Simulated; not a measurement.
**TiGa: a line through a two-coordinate scan**

Program: an electronic-structure code. Level of theory: DFT PBEsol, scalar-relativistic, plane waves, PAW. These are calculated values, not measurements.

**1. The system as given**

It takes space group P4/mmm (No. 123, tetragonal). The conventional cell has a = 2.777 Å, b = 2.777 Å, c = 3.916 Å, α = 90.00°, β = 90.00°, γ = 90.00°. Around Ti (site symmetry 4/mmm) lie 8 Ga at 2.77 Å and 4 Ti at 2.78 Å. Ga (site symmetry 4/mmm) has 8 Ti at 2.77 Å and 4 Ga at 2.78 Å as nearest neighbours.

Coordinates:

```cif
data_structure
_symmetry_space_group_name_H-M 'P4/mmm'
_symmetry_Int_Tables_number 123
_cell_length_a 2.7769
_cell_length_b 2.7769
_cell_length_c 3.9164
_cell_angle_alpha 90.000
_cell_angle_beta 90.000
_cell_angle_gamma 90.000
_cell_volume 30.20
loop_
_atom_site_label
_atom_site_type_symbol
_atom_site_symmetry_multiplicity
_atom_site_Wyckoff_symbol
_atom_site_fract_x
_atom_site_fract_y
_atom_site_fract_z
_atom_site_occupancy
Ti1 Ti 1 d 0.50000 0.50000 0.50000 1
Ga1 Ga 1 a 0.00000 0.00000 0.00000 1
```

It goes back to a database entry, which need not be the stable form.

This cell was relaxed beforehand with the same method: volume 15.10 Å³/atom, gap on the mesh none (metal).

**2. The scan**

The energy is mapped over the lattice constants a and c of the conventional cell.

- lattice constant a (and b): 7 values from 2.583 to 2.971 Å
- lattice constant c: 7 values from 3.446 to 4.386 Å

Nothing else is relaxed (symmetry fixes all fractional coordinates). Energies count from the relaxed crystal. Points are written as (first, second).

**3. Grid point (2.583 Å, 3.446 Å)**

File input.yaml:

```yaml
crystal:
  lattice:
    - [2.5825, 0.0, 0.0]
    - [0.0, 2.5825, 0.0]
    - [0.0, 0.0, 3.4464]
  atoms:
    - { symbol: Ti, position: [0.5, 0.5, 0.5] }
    - { symbol: Ga, position: [0.0, 0.0, 0.0] }
basis:
  ecutwfc: 520.0
kpoints:
  mp_grid: { grid: [16, 16, 12] }
hamiltonian:
  xc: pbesol
scf:
  occupations: { method: gaussian, width: 0.15 }
output:
  forces: true
  stress: true
  eigenvalues: true
```

The run is started by

```bash
dft run input.yaml --threads 1 --pin off --max-ram 2048MiB --backend cpu --events-out ev --progress --plain --runs-dir out
```

**Question.** How long does this run take on 1 thread of Arm Neoverse V1, shared host, and how much memory does it need?

About 8.5 s, with a peak of 0.42 GiB.
